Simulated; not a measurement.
# CH3GaS: geometry optimisation

The task: find the minimum of CH3GaS nearest to the start.

Program: an electronic-structure code. Level of theory: RKS PBE0-D4/def2-SVPD. These are calculated values, not measurements.

### Step 1. Starting geometry

SMILES `[CH2]1[S][GaH]1`, 6 atoms, charge 0, spin multiplicity 1.

Atoms are counted from 1 here; the program's logs count them from 0.

Bond lengths: C1–S2 1.919 Å, C1–Ga3 1.946 Å, C1–H4 1.103 Å, C1–H5 1.103 Å, S2–Ga3 2.203 Å, Ga3–H6 1.541 Å. Angles: S2–C1–Ga3 69.5°, S2–C1–H4 113.0°, S2–C1–H5 113.0°, Ga3–C1–H4 120.3°, Ga3–C1–H5 120.3°, H4–C1–H5 112.7°, C1–S2–Ga3 55.8°, C1–Ga3–S2 54.7°, C1–Ga3–H6 164.7°, S2–Ga3–H6 140.6°.

Coordinates:

```xyz
6
CH3GaS
C    -0.38806   -0.00832   -0.74011
S     0.61868   -1.52931   -0.14536
Ga    0.38584    0.33030    1.01258
H    -1.46587   -0.21841   -0.84176
H     0.03972    0.46643   -1.63887
H     0.80969    0.95930    2.35352
```

### Step 2. Relaxation

The input, input.yaml:

```yaml
crystal:
  periodic: [false, false, false]
  atoms:
    - { symbol: C, position_ang: [-0.388056, -0.008318, -0.740112] }
    - { symbol: S, position_ang: [0.618676, -1.529307, -0.14536] }
    - { symbol: Ga, position_ang: [0.385838, 0.330299, 1.012584] }
    - { symbol: H, position_ang: [-1.465872, -0.218407, -0.84176] }
    - { symbol: H, position_ang: [0.039722, 0.466434, -1.638873] }
    - { symbol: H, position_ang: [0.809693, 0.959299, 2.353522] }
basis:
  gaussian: { orbitals: def2-SVPD }
hamiltonian:
  xc: pbe0
  dispersion: d4
output:
  forces: true
relax:
  f_tol: 0.003
  max_steps: 120
```

Command:

```bash
> dft run input.yaml --threads 1 --pin off --max-ram 2560MiB --backend cpu --events-out ev --progress --plain --runs-dir out
```

Output, cut to the lines that bear on the results:

```text
Warning: RAYON_NUM_THREADS=1 ignored (pool sized by the plan → 1); use --threads N
[...]
Functional definition: PBE0
[...]
1126 factors; integrals over basis functions are off by at most 3.2e-4 eV
[...]
mean field -64276.04586095 eV, -2362.1011175211 hartree, gradient 2.4e-5 eV, S^2 0.000000; 0 other end points of the search recorded, 0 dependent functions left out
[...]
reference -64276.04589613 eV, -2362.1011188142 hartree; 28, 28 occupied and 81, 81 virtual orbitals, 1126 factors
relax step   1: F+E_penalty+E_count = -64276.15329885 eV  Δ(F+E_penalty+E_count) = +0.000e0 eV  max|allowed force component| = 4.370e-1 eV/Å  Δτ_max = 0.0000 Å  (26 SCF iters, accepted)
[...]
relax step   4: F+E_penalty+E_count = -64276.16421135 eV  Δ(F+E_penalty+E_count) = -5.606e-5 eV  max|allowed force component| = 5.214e-3 eV/Å  Δτ_max = 0.0025 Å  (24 SCF iters, accepted)
[...]
relax step   5: F+E_penalty+E_count = -64276.16422214 eV  Δ(F+E_penalty+E_count) = -1.080e-5 eV  max|allowed force component| = 1.349e-3 eV/Å  Δτ_max = 0.0008 Å  (22 SCF iters, accepted)
1126 factors; integrals over basis functions are off by at most 3.3e-4 eV
mean field -64276.05656545 eV, -2362.1015109045 hartree, gradient 3.6e-5 eV, S^2 0.000000; 1 other end points of the search recorded, 0 dependent functions left out
[...]
reference -64276.05660061 eV, -2362.1015121965 hartree; 28, 28 occupied and 81, 81 virtual orbitals, 1126 factors
Total energy: -64276.16425730 eV, -2362.1054685069 hartree
Atom 0 at    -0.383092    -0.009333    -0.731606 Å, force    -0.000122     0.000753     0.000413 eV/Å
Atom 1 at     0.609689    -1.518884    -0.153374 Å, force     0.000365    -0.000106     0.000603 eV/Å
Atom 2 at     0.391220     0.314276     1.008951 Å, force     0.000078    -0.001349    -0.001015 eV/Å
Atom 3 at    -1.453744    -0.215164    -0.833760 Å, force     0.000095     0.000194    -0.000481 eV/Å
Atom 4 at     0.039249     0.463948    -1.624203 Å, force    -0.000495    -0.000071    -0.000168 eV/Å
Atom 5 at     0.796680     0.965156     2.333993 Å, force     0.000079     0.000579     0.000648 eV/Å
Dipole moment:    -0.113033     0.512744     0.227029 e Å
```

Wall time 23 s (1 thread of Arm Neoverse V2, shared host); peak memory 0.24 GiB.

Relaxation path:

```
step  energy from step 1 (eV)  largest force component (eV/Å)
   1                   0.0000                          0.4370
   2                  -0.0092                          0.1854
   3                  -0.0109                          0.0207
   4                  -0.0109                          0.0052
   5                  -0.0109                          0.0013
```

Bonds that changed most:

```
  bond  before (Å)  after (Å)  change (Å)
 C1–S2       1.919      1.897      -0.021
S2–Ga3       2.203      2.182      -0.021
C1–Ga3       1.946      1.932      -0.013
Ga3–H6       1.541      1.531      -0.010
 C1–H4       1.103      1.095      -0.008
 C1–H5       1.103      1.095      -0.008
```

### Step 3. Outcome

| quantity | value |
| --- | --- |
| energy gained | 0.0109 eV |
| root mean square move | 0.017 Å |
| dipole moment | 2.75 D |

Bond lengths: C1–S2 1.897 Å, C1–Ga3 1.932 Å, C1–H4 1.095 Å, C1–H5 1.095 Å, S2–Ga3 2.182 Å, Ga3–H6 1.531 Å. Angles: S2–C1–Ga3 69.5°, S2–C1–H4 113.0°, S2–C1–H5 113.0°, Ga3–C1–H4 120.5°, Ga3–C1–H5 120.5°, H4–C1–H5 112.5°, C1–S2–Ga3 56.0°, C1–Ga3–S2 54.5°, C1–Ga3–H6 163.1°, S2–Ga3–H6 142.4°. No frequencies were computed here.
